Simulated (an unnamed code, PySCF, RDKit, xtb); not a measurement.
# C2H4InLi: from the formula to a structure, part 2 of 2

Given the formula C2H4InLi and nothing else, which arrangement of the atoms is the most stable in the gas at 298.15 K, and what are its properties?

xtb, the unnamed code and PySCF; isolated molecules.

## (11) c111ar at CCSD(T)/def2-TZVP

File input.yaml:

```yaml
basis:
  gaussian: {orbitals: def2-TZVP}
crystal:
  periodic: [false, false, false]
  atoms:
    - {symbol: C, position_ang: [0.565653, 1.691971, 0.636738]}
    - {symbol: C, position_ang: [1.097225, 2.875928, 0.248844]}
    - {symbol: In, position_ang: [0.216942, -0.131011, -1.035813]}
    - {symbol: Li, position_ang: [-0.650505, 2.279849, -0.915938]}
    - {symbol: H, position_ang: [0.630754, 1.468245, 1.719280]}
    - {symbol: H, position_ang: [1.130955, 3.183318, -0.835969]}
    - {symbol: H, position_ang: [1.592249, 3.624070, 0.899693]}
    - {symbol: H, position_ang: [1.169904, -1.345399, -0.090045]}
total_charge: 0
correlation: {method: ccsd_t, frozen_orbitals: {C: 1, Li: 0, H: 0, In: 4}}
```

The run is started by

```bash
$ dft run input.yaml --threads 2 --pin off --max-ram 4350MiB --events-out events.jsonl --progress --plain --runs-dir runs
```

Log (excerpt; [...] marks lines left out):

```text
Warning: RAYON_NUM_THREADS=2 ignored (pool sized by the plan → 2); use --threads N
Functional definition: HF
  name "HF"
[...]
1234 factors; integrals over basis functions are off by at most 1.2e-3 eV
[...]
mean field -7474.97201438 eV, -274.7001548104 hartree, gradient 6.6e-6 eV, S^2 0.000000; 0 other end points of the search recorded, 0 dependent functions left out
6 core orbitals not correlated: weight in the atoms' cores, before any rotation towards them, 1.000 or more for the frozen orbitals, at most 0.000 for the correlated occupied ones
reference -7474.97201438 eV, -274.7001548104 hartree; 14, 14 occupied and 130, 130 virtual orbitals, 1234 factors
second order -17.64692213 eV of doubles, -0.00000000 eV of singles
cycle   1  -17.74351824 eV  change   -9.7e-2 eV  update   1.1e-1
[...]
cycle  11  -18.35637049 eV  change   -2.4e-5 eV  update   2.1e-5
perturbative correction -0.70877839 eV, -0.0260471256 hartree
Total energy: -7494.03716326 eV, -275.4007861089 hartree
```

Wall time 34 s (2 threads of Arm Neoverse V1, shared host); peak memory 1.2 GiB.

## (12) Free energies and the winner

Energies in kcal/mol from c788ar; G adds the thermal terms to the CCSD(T)/def2-TZVP energy.

| label | SMILES | spin | PBE-D3(BJ)/def2-SVP | HF/def2-TZVP | MP2/def2-TZVP | CCSD(T)/def2-TZVP | G | share at equilibrium | T1 |
| --- | --- | --- | --- | --- | --- | --- | --- | --- | --- |
| c788ar | [H]1[In][CH]2[CH]3[H][Li]132 ‡ | singlet | 0.0 | 0.0 | 0.0 | 0.0 | 0.0 | 100.0 % | 0.016 |
| c111ar | [H]1[CH]2[CH]3[InH][Li]123 ‡ | singlet | 14.4 | 12.6 | 12.9 | 12.0 | 11.5 | < 0.1 % | 0.016 |
| c049ar | [H]1[H][Li]123[H][In][C]2[CH]3 ‡ | singlet | 32.0 | 25.2 | 22.0 | 23.8 | 15.7 | < 0.1 % | 0.016 |

‡ marks the bonded skeleton alone, with all bonds drawn single: no Lewis structure was assigned that passes a check against the bond lengths.

Lowest found: c788ar, `[H]1[In][CH]2[CH]3[H][Li]132` ‡, a singlet of point group C1. Bond lengths: C1–C2 1.359 Å, C1–Li4 2.054 Å, Li4–H5 1.720 Å, C1–H6 1.109 Å, C2–H7 1.123 Å, C2–H8 1.109 Å. Angles: C2–C1–Li4 78.0°, C1–C2–H7 122.0°, C1–C2–H8 126.1°, C2–C1–H6 114.4°, Li4–C1–H6 145.6°, C1–Li4–H5 105.0°, H7–C2–H8 111.8°.

```xyz
8

C     0.1953    0.5016   -1.3740
C     1.4727    0.3447   -1.8112
In   -1.7448   -0.2059   -2.7517
Li    0.2597    1.7904   -2.9716
H    -0.9799    1.2463   -4.0325
H     0.0723    0.4103   -0.2754
H     1.7353    0.3691   -2.9028
H     2.3588    0.1343   -1.1781
```

‡ marks the bonded skeleton alone, with all bonds drawn single: no Lewis structure was assigned that passes a check against the bond lengths.

## (13) Density, orbitals and dipole (PBE0/def2-TZVPD)

File input.yaml:

```yaml
crystal:
  periodic: [false, false, false]
  atoms:
    - symbol: C
      position_ang: [0.195335, 0.501555, -1.373956]
    - symbol: C
      position_ang: [1.472731, 0.344656, -1.811202]
    - symbol: In
      position_ang: [-1.744811, -0.205907, -2.751686]
    - symbol: Li
      position_ang: [0.259698, 1.790359, -2.971571]
    - symbol: H
      position_ang: [-0.979924, 1.246268, -4.032542]
    - symbol: H
      position_ang: [0.072275, 0.410291, -0.275414]
    - symbol: H
      position_ang: [1.735309, 0.369099, -2.902775]
    - symbol: H
      position_ang: [2.358848, 0.134278, -1.178107]
basis:
  gaussian:
    orbitals: def2-TZVPD
hamiltonian:
  xc: {name: PBE0}
output: {forces: true, orbitals: {seedname: orbitals}}
```

The run is started by

```bash
$ dft run input.yaml --threads 2 --pin off --max-ram 4350MiB --events-out events.jsonl --progress --plain --runs-dir runs
```

Log (excerpt; [...] marks lines left out):

```text
Warning: RAYON_NUM_THREADS=2 ignored (pool sized by the plan → 2); use --threads N
Functional definition: PBE0
  name "PBE0"
[...]
1230 factors; their error is unknown
[...]
mean field -7514.57274512 eV, -276.1554548229 hartree, gradient 1.2e-5 eV, S^2 0.000000; 0 other end points of the search recorded, 0 dependent functions left out
[...]
reference -7514.57279098 eV, -276.1554565081 hartree; 20, 20 occupied and 163, 163 virtual orbitals, 1230 factors
[...]
Atom 3 at     0.259698     1.790359    -2.971571 Å, force    -0.036973    -0.005070     0.018840 eV/Å
Atom 4 at    -0.979924     1.246268    -4.032542 Å, force    -0.066469    -0.135386     0.108417 eV/Å
Atom 5 at     0.072275     0.410291    -0.275414 Å, force     0.110815     0.047671    -0.530000 eV/Å
Atom 6 at     1.735309     0.369099    -2.902775 Å, force    -0.156382    -0.035525     0.542106 eV/Å
Atom 7 at     2.358848     0.134278    -1.178107 Å, force    -0.495633     0.134207    -0.313492 eV/Å
Dipole moment:     0.517255     0.493952     0.066207 e Å
```

Run time: 5.4 s. Hardware: 2 threads of Arm Neoverse V1, shared host.

## (14) Frequencies after a tight-binding relaxation (GFN2-xTB)

File start.xyz:

```xyz
8
c788ar
C      0.195335     0.501555    -1.373956
C      1.472731     0.344656    -1.811202
In    -1.744811    -0.205907    -2.751686
Li     0.259698     1.790359    -2.971571
H     -0.979924     1.246268    -4.032542
H      0.072275     0.410291    -0.275414
H      1.735309     0.369099    -2.902775
H      2.358848     0.134278    -1.178107
```

The run is started by

```bash
$ xtb start.xyz --gfn 2 --ohess tight
```

Log (excerpt; [...] marks lines left out):

```text
[...]
         ::                     SUMMARY                     ::
         :::::::::::::::::::::::::::::::::::::::::::::::::::::
         :: total energy              -7.794402547059 Eh    ::
         :: gradient norm              0.000091027560 Eh/a0 ::
         :: HOMO-LUMO gap              3.165917935786 eV    ::
         ::.................................................::
         :: SCC energy                -7.901623065067 Eh    ::
         :: -> isotropic ES            0.023693415582 Eh    ::
         :: -> anisotropic ES          0.007570040159 Eh    ::
         :: -> anisotropic XC         -0.014017763368 Eh    ::
         :: -> dispersion             -0.004432498798 Eh    ::
         :: repulsion energy           0.107220518008 Eh    ::
         :: add. restraining           0.000000000000 Eh    ::
         :: total charge               0.000000000000 e     ::
         :::::::::::::::::::::::::::::::::::::::::::::::::::::
[...]
          | TOTAL ENERGY               -7.794402547058 Eh   |
          | TOTAL ENTHALPY             -7.742565005984 Eh   |
          | TOTAL FREE ENERGY          -7.781711654877 Eh   |
          | GRADIENT NORM               0.000091055456 Eh/α |
[...]
```

## (15) Electronic excitations (TD-PBE0/def2-SVPD)

An in-house driver calls PySCF's response routines at TD-PBE0/def2-SVPD; it has no typed input.

Log:

```text
coarse grid: 33424 points
cycle   1  E = -274.5507908272  dE = -1.973e+01  |g| = 2.213e+00  |ddm| = 1.499e+01
cycle   2  E = -223.6185452255  dE =  5.093e+01  |g| = 7.386e+00  |ddm| = 4.708e+01
cycle   3  E = -275.5779420620  dE = -5.196e+01  |g| = 1.128e+00  |ddm| = 4.679e+01
cycle   4  E = -275.9704799812  dE = -3.925e-01  |g| = 5.349e-01  |ddm| = 3.227e+00
cycle   5  E = -276.0487207978  dE = -7.824e-02  |g| = 2.169e-01  |ddm| = 1.161e+00
cycle   6  E = -276.0613722843  dE = -1.265e-02  |g| = 9.158e-02  |ddm| = 3.635e-01
cycle   7  E = -276.0636527264  dE = -2.280e-03  |g| = 2.232e-02  |ddm| = 1.226e-01
cycle   8  E = -276.0637914408  dE = -1.387e-04  |g| = 2.711e-03  |ddm| = 4.120e-02
cycle   9  E = -276.0637948995  dE = -3.459e-06  |g| = 7.909e-04  |ddm| = 9.021e-03
final grid: 68800 points
cycle  10  E = -276.0638181692  dE = -1.471e-07  |g| = 7.518e-04  |ddm| = 5.080e-03
cycle  11  E = -276.0638181107  dE =  5.843e-08  |g| = 9.404e-04  |ddm| = 2.837e-03
cycle  12  E = -276.0638183745  dE = -2.638e-07  |g| = 2.094e-04  |ddm| = 1.358e-03
cycle  13  E = -276.0638183886  dE = -1.407e-08  |g| = 1.757e-05  |ddm| = 3.062e-04
cycle  14  E = -276.0638183887  dE = -1.098e-10  |g| = 9.133e-06  |ddm| = 4.623e-05
converged SCF energy = -276.0638183887

Static polarisability (au): isotropic 94.671, principal 73.432 92.555 118.027

Singlet excitations
state   eV       nm        f      main configurations
  1   3.0398    407.9   0.04035   H->L 0.98
  2   3.6583    338.9   0.05482   H->L+1 0.94
  3   4.0158    308.7   0.02489   H-1->L 0.68, H->L+2 0.26
  4   4.1241    300.6   0.06628   H->L+2 0.69, H-1->L 0.29
  5   4.6927    264.2   0.01670   H-1->L+1 0.84, H-1->L+2 0.10
  6   5.0636    244.9   0.12882   H-1->L+2 0.47, H->L+4 0.35, H-1->L+1 0.09
  7   5.1030    243.0   0.07330   H->L+3 0.81, H->L+5 0.12
  8   5.1410    241.2   0.09138   H->L+4 0.38, H->L+5 0.28, H-1->L+2 0.26

Triplet excitations (Tamm-Dancoff, eV): 2.1738 2.9513 3.6006
```

The roots found:

| excited state | energy (eV) | strength |
| --- | --- | --- |
| 1 | 3.040 | 0.0403 |
| 2 | 3.658 | 0.0548 |
| 3 | 4.016 | 0.0249 |
| 4 | 4.124 | 0.0663 |
| 5 | 4.693 | 0.0167 |
| 6 | 5.064 | 0.1288 |
| 7 | 5.103 | 0.0733 |
| 8 | 5.141 | 0.0914 |

## (16) The cation at the same geometry (PBE0/def2-TZVPD)

File input.yaml:

```yaml
crystal:
  periodic: [false, false, false]
  atoms:
    - {symbol: C, position_ang: [0.195335, 0.501555, -1.373956]}
    - {symbol: C, position_ang: [1.472731, 0.344656, -1.811202]}
    - {symbol: In, position_ang: [-1.744811, -0.205907, -2.751686]}
    - {symbol: Li, position_ang: [0.259698, 1.790359, -2.971571]}
    - {symbol: H, position_ang: [-0.979924, 1.246268, -4.032542]}
    - {symbol: H, position_ang: [0.072275, 0.410291, -0.275414]}
    - {symbol: H, position_ang: [1.735309, 0.369099, -2.902775]}
    - {symbol: H, position_ang: [2.358848, 0.134278, -1.178107]}
basis:
  gaussian: {orbitals: def2-TZVPD}
total_charge: 1
magnetization: {spin_polarized: true, initial_magnetization: 1}
hamiltonian: {xc: pbe0}
```

The run is started by

```bash
$ dft run input.yaml --threads 2 --pin off --max-ram 4350MiB --events-out events.jsonl --progress --plain --runs-dir runs
```

Log (excerpt; [...] marks lines left out):

```text
Warning: RAYON_NUM_THREADS=2 ignored (pool sized by the plan → 2); use --threads N
Functional definition: PBE0
  name "PBE0"
[...]
1230 factors; their error is unknown
[...]
mean field -7507.29572485 eV, -275.8880292604 hartree, gradient 4.2e-5 eV, S^2 0.757623; 2 other end points of the search recorded, 0 dependent functions left out
reference -7507.29576782 eV, -275.8880308396 hartree; 20, 19 occupied and 163, 164 virtual orbitals, 1230 factors
Total energy: -7507.29576782 eV, -275.8880308396 hartree
```

Run time: 9 s. Hardware: 2 threads of Arm Neoverse V1, shared host; peak memory 0.5 GiB.

Difference from the parent: 7.28 eV.

## (17) The anion at the same geometry (PBE0/def2-TZVPD)

Edit input.yaml of step 16 so:

```diff
@@ -12,5 +12,11 @@
 basis:
-  gaussian: {orbitals: def2-TZVPD}
-total_charge: 1
-magnetization: {spin_polarized: true, initial_magnetization: 1}
-hamiltonian: {xc: pbe0}
+  gaussian:
+    orbitals: def2-TZVPD
+scf:
+  lower_state_search: off
+hamiltonian:
+  xc: {name: PBE0}
+total_charge: -1
+magnetization:
+  spin_polarized: true
+  initial_magnetization: 1
```

The run is started by

```bash
$ dft run input.yaml --threads 2 --pin off --max-ram 4350MiB --events-out events.jsonl --progress --plain --runs-dir runs
```

Log (excerpt; [...] marks lines left out):

```text
Warning: RAYON_NUM_THREADS=2 ignored (pool sized by the plan → 2); use --threads N
Functional definition: PBE0
  name "PBE0"
[...]
1230 factors; their error is unknown
[...]
mean field -7514.66309182 eV, -276.1587750027 hartree, gradient 8.1e-6 eV, S^2 0.752102; 0 other end points of the search recorded, 0 dependent functions left out
reference -7514.66313810 eV, -276.1587767035 hartree; 21, 20 occupied and 162, 163 virtual orbitals, 1230 factors
Total energy: -7514.66313810 eV, -276.1587767035 hartree
Checks for a lower state left out: stability, starts, cluster_reference, orbital_swaps, neighbouring_geometries, increment
```

It took 6.3 s on 2 threads of Arm Neoverse V1, shared host.

Parent less the species with the added electron: 0.09 eV.

## (18) The triplet at the same geometry (PBE0/def2-TZVPD)

Edit input.yaml of step 17 so:

```diff
@@ -14,9 +14,6 @@
     orbitals: def2-TZVPD
-scf:
-  lower_state_search: off
+magnetization:
+  spin_polarized: true
+  initial_magnetization: 2
 hamiltonian:
   xc: {name: PBE0}
-total_charge: -1
-magnetization:
-  spin_polarized: true
-  initial_magnetization: 1
```

The run is started by

```bash
$ dft run input.yaml --threads 2 --pin off --max-ram 4350MiB --events-out events.jsonl --progress --plain --runs-dir runs
```

Log (excerpt; [...] marks lines left out):

```text
Warning: RAYON_NUM_THREADS=2 ignored (pool sized by the plan → 2); use --threads N
Functional definition: PBE0
  name "PBE0"
[...]
1230 factors; their error is unknown
[...]
mean field -7512.34938554 eV, -276.0737478651 hartree, gradient 5.5e-5 eV, S^2 2.004833; 2 other end points of the search recorded, 0 dependent functions left out
reference -7512.34944145 eV, -276.0737499201 hartree; 21, 19 occupied and 162, 164 virtual orbitals, 1230 factors
Total energy: -7512.34944145 eV, -276.0737499201 hartree
```

Run time: 9.6 s. Hardware: 2 threads of Arm Neoverse V1, shared host; peak memory 0.51 GiB.

It lies 2.22 eV above the singlet.

## (19) Stability of the closed-shell solution (PBE0/def2-SVP)

File input.xyz:

```xyz
8

C      0.195335     0.501555    -1.373956
C      1.472731     0.344656    -1.811202
In    -1.744811    -0.205907    -2.751686
Li     0.259698     1.790359    -2.971571
H     -0.979924     1.246268    -4.032542
H      0.072275     0.410291    -0.275414
H      1.735309     0.369099    -2.902775
H      2.358848     0.134278    -1.178107
```

File job.py:

```python
from pyscf import gto, dft

system = gto.Mole()
system.atom = 'input.xyz'
system.max_memory = 3100
system.verbose = 3
system.ecp = {'In': 'def2-svp'}
system.basis = 'def2-svp'
system.charge = 0
system.build()

calc0 = dft.RKS(system)
calc0.xc = 'pbe0'
calc0 = calc0.density_fit(auxbasis='def2-universal-jkfit')
calc0.grids.level = 3
calc0.max_cycle = 100
calc0.kernel()
if not calc0.converged:
    calc0 = calc0.newton().run(calc0.mo_coeff, calc0.mo_occ)

energy = calc0.e_tot
print('E = %.10f Eh' % energy)
mo_i, mo_e, stable_i, stable_e = calc0.stability(internal=True, external=True, return_status=True)
print('stable: internal', stable_i, 'external', stable_e)
```

The run is started by

```bash
$ OMP_NUM_THREADS=2 python job.py
```

Log:

```text
converged SCF energy = -276.059207608207
E = -276.0592076082 Eh
<class 'pyscf.df.df_jk.DFRKS'> wavefunction is stable in the internal stability analysis
<class 'pyscf.df.df_jk.DFRKS'> wavefunction is stable in the real -> complex stability analysis
<class 'pyscf.df.df_jk.DFRKS'> wavefunction is stable in the RHF/RKS -> UHF/UKS stability analysis
stable: internal True external True
```

## (20) What came out

The summary covers parts 1 to 2.

| quantity | value |
| --- | --- |
| lowest structure found | [H]1[In][CH]2[CH]3[H][Li]132 ‡, singlet, C1 |
| next finalist | [H]1[CH]2[CH]3[InH][Li]123 ‡, singlet, 11.5 kcal/mol higher in G |
| share at equilibrium, among the finalists | 100.0 % |
| funnel | 66 starts, 29 minima at GFN2-xTB, 8 screening runs, 4 rescued, 3 relaxed, 3 ranked |
| harmonic wavenumbers, lowest and highest (PBE-D3(BJ)/def2-SVP) | 111 and 3046 cm⁻¹ |
| rotational constants, same geometry | 0.4684, 0.07462, 0.06906 cm⁻¹ |
| dipole moment (PBE0/def2-TZVPD) | 3.45 D |
| HOMO energy (PBE0/def2-TZVPD) | -5.42 eV |
| LUMO energy (PBE0/def2-TZVPD) | -1.35 eV |
| HOMO–LUMO gap (PBE0/def2-TZVPD) | 4.08 eV |
| lowest excitation (TD-PBE0/def2-SVPD) | 3.04 eV (f = 0.040) |
| strongest of the states computed, same level | 5.06 eV (f = 0.129) |
| lowest triplet excitation, same level, Tamm-Dancoff | 2.17 eV |
| vertical ionisation energy | 7.28 eV |
| vertical electron affinity | 0.09 eV |
| vertical triplet less singlet | +2.22 eV |

The lowest structure found is `[H]1[In][CH]2[CH]3[H][Li]132` ‡. The next finalist is drawn with the same bonds, or is the same ion pair with the metal elsewhere. PBE-D3(BJ)/def2-SVP, HF/def2-TZVP and MP2/def2-TZVP already put its bonding pattern lowest among the structures in one piece. Spin-orbit coupling, which matters for elements this heavy, is left out. Lowest found is not proven lowest: the search is finite, and each finalist counts with one conformer. Patterns outside the rules of the enumeration were met only by chance. Bonds to the alkali or alkaline-earth atom are largely ionic, and its place along soft bends is ill-defined. The lowest isomer need not be the one that is made and kept in a bottle, which depends on barriers.

‡ marks the bonded skeleton alone, with all bonds drawn single: no Lewis structure was assigned that passes a check against the bond lengths.
